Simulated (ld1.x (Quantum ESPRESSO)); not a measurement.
# Pseudopotential generation for Ge: ultrasoft, PBE

Aim: build the potential from the settings below, then test how well it stands in for the atom: other configurations, scattering, ghost states and the plane-wave cutoff that it needs.

Method: ld1.x (Quantum ESPRESSO) 7.5, PBE, scalar-relativistic.

## (1) The design

Typed settings, in words:

```
element                 : germanium (Ge, Z = 32)
type                    : ultrasoft
frozen core             : [Ar]
valence charge          : 14
reference configuration : 3d10 4s2 4p2
partial waves           : 4s (bound): rcut 1.40, rcutus 1.55 bohr; 4s channel at 0.5 Ry: rcut 1.40, rcutus 1.55 bohr; 4p (bound): rcut 1.20, rcutus 1.65 bohr; 4p channel at 3.2 Ry: rcut 1.20, rcutus 1.65 bohr; 3d (bound): rcut 0.75, rcutus 0.95 bohr; 3d channel at -1.55 Ry: rcut 0.75, rcutus 0.95 bohr
local potential         : all-electron potential smoothed inside 1.00 bohr (lloc = -1)
core correction         : a·sin(br)/r model core inside 0.70 bohr
augmentation charge     : built from norm-conserving waves at rcut, not smoothed further
```

## (2) The generation run

File Ge.in:

```
 &input
   title='Ge', zed=32., rel=1, dft='PBE', iswitch=3,
   config='[Ar] 3d10 4s2 4p2',
   nld=3, rlderiv=1.80, eminld=-4.0, emaxld=5.0, deld=0.02
 /
 &inputp
   pseudotype=3, tm=.true., lloc=-1, rcloc=1.00,
   nlcc=.true., rcore=0.70,
   file_pseudopw='Ge.UPF', file_wfcaegen='ae.wfc', file_wfcncgen='nc.wfc', file_beta='beta', file_chi='chi', file_wfcusgen='us.wfc'
 /
6
4S  1  0   2.00   0.00  1.40  1.55  0.0
4S  1  0   0.00   0.50  1.40  1.55  0.0
4P  2  1   2.00   0.00  1.20  1.65  0.0
4P  2  1   0.00   3.20  1.20  1.65  0.0
3D  3  2  10.00   0.00  0.75  0.95  0.0
3D  3  2   0.00  -1.55  0.75  0.95  0.0
 &test
   configts(1)='3d10 4s2 4p2'
 /
```

Command:

```sh
$ ld1.x < Ge.in > Ge.out
```

The output, Ge.out (without the banner and most projector matrices):

```text
     Program LD1 v.7.5
     --------------------------- All-electron run ----------------------------

     Ge
     scalar relativistic calculation

     atomic number is 32.00
     dft =PBE   lsd =0 sic =0 latt =0  beta=0.20 tr2=1.0E-14
     Exchange-correlation= PBE
                           (   1   4   3   4   0   0   0)
     mesh =1207 r(mesh) = 100.41023 a.u. xmin = -7.00 dx = 0.01250
     1 Ry =  13.60569312 eV, c = 137.03599908

     n l     nl                  e(Ry)          e(Ha)          e(eV)
     1 0     1S 1( 2.00)      -805.6314      -402.8157    -10961.1741
     2 0     2S 1( 2.00)      -100.8250       -50.4125     -1371.7939
     2 1     2P 1( 6.00)       -88.1036       -44.0518     -1198.7111
     3 0     3S 1( 2.00)       -12.3839        -6.1919      -168.4909
     3 1     3P 1( 6.00)        -8.4979        -4.2490      -115.6205
     3 2     3D 1(10.00)        -2.1543        -1.0772       -29.3109
     4 0     4S 1( 2.00)        -0.8622        -0.4311       -11.7311
     4 1     4P 1( 2.00)        -0.2863        -0.1431        -3.8953

     final scf error:  3.0E-15 reached in  36 iterations

     Etot =   -4197.669992 Ry,   -2098.834996 Ha,  -57112.209742 eV

     Ekin =    4273.695468 Ry,    2136.847734 Ha,   58146.589038 eV
     Encl =  -10116.689522 Ry,   -5058.344761 Ha, -137644.573051 eV
     Eh   =    1804.321722 Ry,     902.160861 Ha,   24549.047641 eV
     Exc  =    -158.997660 Ry,     -79.498830 Ha,   -2163.273369 eV

     normalization and overlap integrals

     s(1S/1S) =  1.000000  <r> =   0.0470  <r2> =    0.0030  r(max) =   0.0309
     s(2S/2S) =  1.000000  <r> =   0.2100  <r2> =    0.0520  r(max) =   0.1754
     s(2P/2P) =  1.000000  <r> =   0.1837  <r2> =    0.0414  r(max) =   0.1418
     s(3S/3S) =  1.000000  <r> =   0.6242  <r2> =    0.4495  r(max) =   0.5402
     s(3P/3P) =  1.000000  <r> =   0.6470  <r2> =    0.4929  r(max) =   0.5402
     s(3D/3D) =  1.000000  <r> =   0.7365  <r2> =    0.6969  r(max) =   0.5012
     s(4S/4S) =  1.000000  <r> =   2.1162  <r2> =    5.1841  r(max) =   1.7494
     s(4P/4P) =  1.000000  <r> =   2.8993  <r2> =   10.0650  r(max) =   2.2184

     ------------------------ End of All-electron run ------------------------

     --------------------- Generating US pseudopotential ---------------------

      Generating local potential from pseudized AE potential:
      Matching radius rcloc =   1.0000

      Local pseudo, rcloc= 1.009 Estimated cut-off energy=    24.20 Ry

      Computing core charge for nlcc:

       r > 0.70 : true rho core
       r < 0.70 : rho core = a sin(br)/r    a=  25.57  b=   3.48

      Integrated core pseudo-charge :   8.15

      Wfc   4S  rcut= 1.397  Using Troullier-Martins method
      Wfc-us  4S rcutus= 1.544  Estimated cut-off energy=    17.84 Ry

      Wfc   4S  rcut= 1.397  Using Troullier-Martins method
      Wfc-us  4S rcutus= 1.544  Estimated cut-off energy=    19.63 Ry

      Wfc   4P  rcut= 1.202  Using Troullier-Martins method
      Wfc-us  4P rcutus= 1.664  Estimated cut-off energy=    25.70 Ry

      Wfc   4P  rcut= 1.202  Using Troullier-Martins method
      Wfc-us  4P rcutus= 1.664  Estimated cut-off energy=    31.39 Ry

      Wfc   3D  rcut= 0.748  Using Troullier-Martins method
      Wfc-us  3D rcutus= 0.960  Estimated cut-off energy=   125.89 Ry

      Wfc   3D  rcut= 0.748  Using Troullier-Martins method
      Wfc-us  3D rcutus= 0.960  Estimated cut-off energy=   129.70 Ry

     ------------------- End of pseudopotential generation -------------------

     [... the all-electron block is printed once more ...]


     Computing logarithmic derivative in   1.80495
     Computing logarithmic derivative in   1.80495
     Computing the partial wave expansion
     R is outside the sphere for l=    0 j= 0.00
     R is outside the sphere for l=    0 j= 0.00
     R is outside the sphere for l=    1 j= 0.00
     R is outside the sphere for l=    1 j= 0.00
     R is outside the sphere for l=    2 j= 0.00
     R is outside the sphere for l=    2 j= 0.00

     ---------------------- Testing the pseudopotential ----------------------

     Ge
     scalar relativistic calculation

     atomic number is 32.00   valence charge is 14.00
     dft =PBE   lsd =0 sic =0 latt =0  beta=0.20 tr2=1.0E-14
     mesh =1207 r(mesh) = 100.41023 xmin = -7.00 dx = 0.01250

     n l     nl             e AE (Ry)        e PS (Ry)    De AE-PS (Ry)
     3 2     3D   1(10.00)       -2.15431       -2.15433        0.00002
     1 0     4S   1( 2.00)       -0.86222       -0.86223        0.00000
     2 1     4P   1( 2.00)       -0.28630       -0.28630       -0.00000

     eps = 4.7E-17  iter =  6

     Etot =   -4197.669992 Ry,   -2098.834996 Ha,  -57112.209742 eV
     Etotps =  -206.900375 Ry,    -103.450187 Ha,   -2815.023006 eV

     Ekin =     113.149005 Ry,      56.574502 Ha,    1539.470633 eV
     Encl =    -478.595474 Ry,    -239.297737 Ha,   -6511.623149 eV
     Ehrt =     169.172135 Ry,      84.586067 Ha,    2301.704151 eV
     Ecxc =     -49.748777 Ry,     -24.874388 Ha,    -676.866588 eV
     (Ecc =     -17.795903 Ry,      -8.897951 Ha,    -242.125589 eV)
     Epseu=      39.122736 Ry,      19.561368 Ha,     532.291946 eV

     ---------------------- End of pseudopotential test ----------------------
```

It took 1.8 s on 1 thread of Neoverse-V1, shared host. (Generation and the later configuration tests together.)

Partial waves on a coarse radial grid (AE all-electron, PS pseudo):

| r (bohr) | 4s AE | 4s PS |
| --- | --- | --- |
| 0.082 | 0.0948 | 0.0160 |
| 0.165 | 0.1982 | 0.0337 |
| 0.248 | 0.0041 | 0.0542 |
| 0.330 | -0.2081 | 0.0784 |
| 0.413 | -0.3276 | 0.1079 |
| 0.495 | -0.3421 | 0.1423 |
| 0.578 | -0.2789 | 0.1828 |
| 0.660 | -0.1710 | 0.2282 |
| 0.742 | -0.0421 | 0.2784 |
| 0.825 | 0.0927 | 0.3329 |
| 0.908 | 0.2212 | 0.3901 |
| 0.990 | 0.3363 | 0.4476 |
| 1.072 | 0.4368 | 0.5044 |
| 1.155 | 0.5228 | 0.5594 |
| 1.238 | 0.5931 | 0.6103 |
| 1.320 | 0.6484 | 0.6547 |
| 1.402 | 0.6906 | 0.6922 |
| 1.485 | 0.7217 | 0.7218 |
| 1.568 | 0.7424 | 0.7424 |
| 1.650 | 0.7541 | 0.7541 |
| 1.733 | 0.7582 | 0.7582 |
| 1.815 | 0.7559 | 0.7559 |
| 1.898 | 0.7481 | 0.7481 |
| 1.980 | 0.7360 | 0.7360 |
| 2.062 | 0.7201 | 0.7201 |
| 2.145 | 0.7011 | 0.7011 |

## (3) Configuration tests

File Ge.test.in:

```
 &input
   title='Ge', zed=32., rel=1, dft='PBE', iswitch=2,
   config='[Ar] 3d10 4s2 4p2'
 /
 &test
   file_pseudo='Ge.UPF', nconf=8,
   configts(1)='3d10 4s2 4p2',
   configts(2)='3d10 4s2 4p1',
   configts(3)='3d10 4s2 4p0',
   configts(4)='3d10 4s1 4p0',
   configts(5)='3d10 4s0 4p0',
   configts(6)='3d10 4s2 4p1.5',
   configts(7)='3d10 4s1 4p3',
   configts(8)='3d9 4s2 4p3'
 /
```

Command:

```sh
$ ld1.x < Ge.test.in > Ge.test.out
```

Ge.test.out, the pseudopotential blocks:

```text
     ---------------------- Testing the pseudopotential ----------------------

     Ge
     scalar relativistic calculation

     atomic number is 32.00   valence charge is 14.00
     dft =PBE   lsd =0 sic =0 latt =0  beta=0.20 tr2=1.0E-14
     mesh =1207 r(mesh) = 100.41023 xmin = -7.00 dx = 0.01250

     n l     nl             e AE (Ry)        e PS (Ry)    De AE-PS (Ry)
     3 2     3D   1(10.00)       -2.15431       -2.15433        0.00002
     1 0     4S   1( 2.00)       -0.86222       -0.86223        0.00000
     2 1     4P   1( 2.00)       -0.28630       -0.28630       -0.00000

     eps = 4.5E-17  iter =  6

     Etot =   -4197.669992 Ry,   -2098.834996 Ha,  -57112.209742 eV
     Etotps =  -206.900375 Ry,    -103.450187 Ha,   -2815.023006 eV

     Ekin =     113.149005 Ry,      56.574502 Ha,    1539.470633 eV
     Encl =    -478.595474 Ry,    -239.297737 Ha,   -6511.623149 eV
     Ehrt =     169.172135 Ry,      84.586067 Ha,    2301.704151 eV
     Ecxc =     -49.748777 Ry,     -24.874388 Ha,    -676.866588 eV
     (Ecc =     -17.795903 Ry,      -8.897951 Ha,    -242.125589 eV)
     Epseu=      39.122736 Ry,      19.561368 Ha,     532.291946 eV

     ---------------------- End of pseudopotential test ----------------------

     ---------------------- Testing the pseudopotential ----------------------

     Ge
     [...]
     n l     nl             e AE (Ry)        e PS (Ry)    De AE-PS (Ry)
     3 2     3D   1(10.00)       -2.81637       -2.81732        0.00095
     1 0     4S   1( 2.00)       -1.45956       -1.45948       -0.00009
     2 1     4P   1( 1.00)       -0.82628       -0.82628       -0.00000

     eps = 1.5E-15  iter =  9

     Etot =   -4197.122869 Ry,   -2098.561434 Ha,  -57104.765750 eV
     Etotps =  -206.353182 Ry,    -103.176591 Ha,   -2807.578067 eV
     dEtot_ae =       0.547123 Ry
     dEtot_ps =       0.547193 Ry,   Delta E=      -0.000070 Ry

     [...]
     ---------------------- End of pseudopotential test ----------------------

     ---------------------- Testing the pseudopotential ----------------------

     Ge
     [...]
     n l     nl             e AE (Ry)        e PS (Ry)    De AE-PS (Ry)
     3 2     3D   1(10.00)       -3.61570       -3.61841        0.00271
     1 0     4S   1( 2.00)       -2.14976       -2.14969       -0.00008
     2 1     4P   1( 0.00)       -1.45571       -1.45581        0.00010

     eps = 8.0E-15  iter =  7

     Etot =   -4195.988126 Ry,   -2097.994063 Ha,  -57089.326796 eV
     Etotps =  -205.218252 Ry,    -102.609126 Ha,   -2792.136558 eV
     dEtot_ae =       1.681865 Ry
     dEtot_ps =       1.682123 Ry,   Delta E=      -0.000257 Ry

     [...]
     ---------------------- End of pseudopotential test ----------------------

     ---------------------- Testing the pseudopotential ----------------------

     Ge
     [...]
     n l     nl             e AE (Ry)        e PS (Ry)    De AE-PS (Ry)
     3 2     3D   1(10.00)       -4.63739       -4.63338       -0.00402
     1 0     4S   1( 1.00)       -2.97339       -2.97498        0.00159
     2 1     4P   1( 0.00)       -2.20993       -2.21052        0.00059

     eps = 1.6E-17  iter = 10

     Etot =   -4193.431031 Ry,   -2096.715516 Ha,  -57054.535744 eV
     Etotps =  -202.660208 Ry,    -101.330104 Ha,   -2757.332593 eV
     dEtot_ae =       4.238961 Ry
     dEtot_ps =       4.240167 Ry,   Delta E=      -0.001206 Ry

     [...]
     ---------------------- End of pseudopotential test ----------------------

     ---------------------- Testing the pseudopotential ----------------------

     Ge
     [...]
     n l     nl             e AE (Ry)        e PS (Ry)    De AE-PS (Ry)
     3 2     3D   1(10.00)       -5.73553       -5.72359       -0.01194  !
     1 0     4S   1( 0.00)       -3.84393       -3.84848        0.00455
     2 1     4P   1( 0.00)       -3.00875       -3.01090        0.00215

     eps = 7.5E-15  iter =  8

     Etot =   -4190.024885 Ry,   -2095.012443 Ha,  -57008.192764 eV
     Etotps =  -199.250769 Ry,     -99.625385 Ha,   -2710.944820 eV
     dEtot_ae =       7.645107 Ry
     dEtot_ps =       7.649606 Ry,   Delta E=      -0.004499 Ry

     [...]
     ---------------------- End of pseudopotential test ----------------------

     ---------------------- Testing the pseudopotential ----------------------

     Ge
     [...]
     n l     nl             e AE (Ry)        e PS (Ry)    De AE-PS (Ry)
     3 2     3D   1(10.00)       -2.46527       -2.46568        0.00041
     1 0     4S   1( 2.00)       -1.14653       -1.14649       -0.00004
     2 1     4P   1( 1.50)       -0.54268       -0.54267       -0.00000

     eps = 3.9E-16  iter =  9

     Etot =   -4197.464058 Ry,   -2098.732029 Ha,  -57109.407861 eV
     Etotps =  -206.694412 Ry,    -103.347206 Ha,   -2812.220746 eV
     dEtot_ae =       0.205934 Ry
     dEtot_ps =       0.205962 Ry,   Delta E=      -0.000028 Ry

     [...]
     ---------------------- End of pseudopotential test ----------------------

     ---------------------- Testing the pseudopotential ----------------------

     Ge
     [...]
     n l     nl             e AE (Ry)        e PS (Ry)    De AE-PS (Ry)
     3 2     3D   1(10.00)       -2.28210       -2.27537       -0.00672  !
     1 0     4S   1( 1.00)       -0.93246       -0.93325        0.00080
     2 1     4P   1( 3.00)       -0.33685       -0.33682       -0.00003

     eps = 1.8E-16  iter =  9

     Etot =   -4197.084042 Ry,   -2098.542021 Ha,  -57104.237489 eV
     Etotps =  -206.313958 Ry,    -103.156979 Ha,   -2807.044395 eV
     dEtot_ae =       0.585950 Ry
     dEtot_ps =       0.586417 Ry,   Delta E=      -0.000467 Ry

     [...]
     ---------------------- End of pseudopotential test ----------------------

     ---------------------- Testing the pseudopotential ----------------------

     Ge
     [...]
     n l     nl             e AE (Ry)        e PS (Ry)    De AE-PS (Ry)
     3 2     3D   1( 9.00)       -2.87521       -2.91959        0.04437  !
     1 0     4S   1( 2.00)       -1.03148       -1.02316       -0.00832  !
     2 1     4P   1( 3.00)       -0.37973       -0.38095        0.00121

     eps = 2.4E-15  iter = 16

     Etot =   -4195.492471 Ry,   -2097.746235 Ha,  -57082.583060 eV
     Etotps =  -204.701548 Ry,    -102.350774 Ha,   -2785.106444 eV
     dEtot_ae =       2.177521 Ry
     dEtot_ps =       2.198827 Ry,   Delta E=      -0.021306 Ry

     [...]
     ---------------------- End of pseudopotential test ----------------------
```

Excitation and ionisation energies from 3d10 4s2 4p2, with the error of the potential.

| valence configuration | charge | ΔE all-electron (eV) | error AE − PS (meV) |
| --- | --- | --- | --- |
| 3d10 4s2 4p1 | +1 | 7.444 | -1.0 |
| 3d10 4s2 4p0 | +2 | 22.883 | -3.5 |
| 3d10 4s1 4p0 | +3 | 57.674 | -16 |
| 3d10 4s0 4p0 | +4 | 104.017 | -61 |
| 3d10 4s2 4p1.5 | +0.5 | 2.802 | -0.4 |
| 3d10 4s1 4p3 | 0 | 7.972 | -6.4 |
| 3d9 4s2 4p3 | 0 | 29.627 | -290 |

## (4) Does it scatter like the atom?

Taken from the files of the generation run. The phase is arctan(r·u′/u) with u = r·R, unwrapped, with energies in Ry. A pole is an energy at which the radial function vanishes at the test radius. The pseudo phase is shifted by a multiple of π to meet the all-electron one at the reference energy. Levels narrower than the energy grid can be missing from the poles. The last column is the largest difference on the grid between −1 and +1 Ry.

| channel | radius (bohr) | reference (Ry) | poles AE | poles PS | window around the reference with phases within 0.05 rad (Ry) | largest difference near zero (rad) |
| --- | --- | --- | --- | --- | --- | --- |
| s | 1.80 | -0.86 | 3.65 | 3.69 | the whole range | 0.000 |
| p | 1.80 | -0.29 | none | 2.79 | below 2.8 | 0.001 |
| d | 1.80 | -2.15 | -1.96 | -1.96 | the whole range | 0.001 |

Phases (rad) along the scan:

| E (Ry) | p AE | p PS | s AE | s PS |
| --- | --- | --- | --- | --- |
| -4.00 | 1.260 | 1.257 | 1.188 | 1.187 |
| -3.52 | 1.234 | 1.232 | 1.142 | 1.141 |
| -3.04 | 1.203 | 1.201 | 1.079 | 1.079 |
| -2.56 | 1.163 | 1.161 | 0.988 | 0.987 |
| -2.08 | 1.109 | 1.108 | 0.845 | 0.845 |
| -1.60 | 1.035 | 1.034 | 0.604 | 0.604 |
| -1.12 | 0.925 | 0.925 | 0.189 | 0.189 |
| -0.64 | 0.752 | 0.752 | -0.371 | -0.371 |
| -0.16 | 0.463 | 0.463 | -0.824 | -0.824 |
| 0.32 | 0.006 | 0.005 | -1.093 | -1.093 |
| 0.80 | -0.512 | -0.513 | -1.251 | -1.251 |
| 1.28 | -0.888 | -0.889 | -1.351 | -1.351 |
| 1.76 | -1.115 | -1.115 | -1.421 | -1.420 |
| 2.24 | -1.254 | -1.253 | -1.472 | -1.471 |
| 2.72 | -1.346 | -1.346 | -1.512 | -1.511 |
| 3.20 | -1.411 | -4.550 | -1.545 | -1.543 |
| 3.68 | -1.460 | -4.598 | -1.573 | -1.570 |
| 4.16 | -1.498 | -4.636 | -1.597 | -1.594 |
| 4.64 | -1.530 | -4.667 | -1.620 | -1.616 |

## (5) Cutoff and ghost test in a Bessel basis

A separate test, outside the generator: the pseudo-atom's Hamiltonian at the reference potential is diagonalised in spherical Bessel functions j_l(qr) that vanish at 20 bohr, with q² up to the cutoff.

All-electron valence levels (Ry): 4s -0.8622, 4p -0.2863, 3d -2.1543. The lowest levels of each channel (Ry) by cutoff; the last column sums, over occupied levels, occupation times the distance from the level at 400 Ry. A positive value at high cutoff is not a bound level.

| cutoff (Ry) | s #1 | s #2 | p #1 | d #1 | f #1 | Σ f·Δε (mRy) |
| --- | --- | --- | --- | --- | --- | --- |
| 8 | -0.8605 | -0.0335 | -0.2841 | 0.0518 | 0.1080 | 22069.4 |
| 18 | -9.8595 | -0.8616 | -0.2861 | 0.0497 | 0.1080 | 22041.9 |
| 35 | -37.4103 | -0.8622 | -0.2863 | 0.0492 | 0.1080 | 22035.9 |
| 55 | -38.8991 | -0.8622 | -0.2864 | 0.0474 | 0.1080 | 22017.6 |
| 90 | -39.1187 | -0.8622 | -0.2864 | -2.0839 | 0.1080 | 704.4 |
| 140 | -39.1243 | -0.8622 | -0.2864 | -2.1523 | 0.1080 | 20.7 |
| 180 | -39.1265 | -0.8622 | -0.2864 | -2.1539 | 0.1080 | 4.5 |
| 230 | -39.1271 | -0.8622 | -0.2864 | -2.1542 | 0.1080 | 1.6 |
| 300 | -39.1275 | -0.8622 | -0.2864 | -2.1543 | 0.1080 | 0.2 |
| 400 | -39.1278 | -0.8622 | -0.2864 | -2.1543 | 0.1080 | 0.0 |

The sum stays within 10 mRy from 180 Ry and within 1 mRy from 300 Ry. The sum leaves out empty levels, which can need more. Ghost test: ghost state, bound below the all-electron valence or empty levels of the same l: s at -532.4 eV.

## (6) Outcome

| quantity | value |
| --- | --- |
| cutoffs for 10 and 1 mRy, occupied levels | 180 Ry and 300 Ry |
| bound ghosts | s at -532.36 eV |
| largest test error (AE − PS) | -290 meV, for 3d9 4s2 4p3 |
| largest phase difference near zero energy, channels read | 0.001 rad |
| lowest eigenvalue of the overlap (Bessel basis) | 0.078 (s) |

**Reading.** It has a bound ghost (s), a state that the atom doesn't have, and that rules the file out. The worst unpolarised test, 3d9 4s2 4p3, is off by 290 meV on 29.6 eV; by total energies transferability rates as poor. It counts as very hard, with 180 Ry needed at the looser tolerance. The slowest occupied level is 3d: taken alone it needs 180 Ry to come within 1 mRy, against 15 Ry for 4p. Near zero energy the phases of the channels with partial waves agree within 0.001 rad. All of this concerns the isolated atom, not yet a solid.
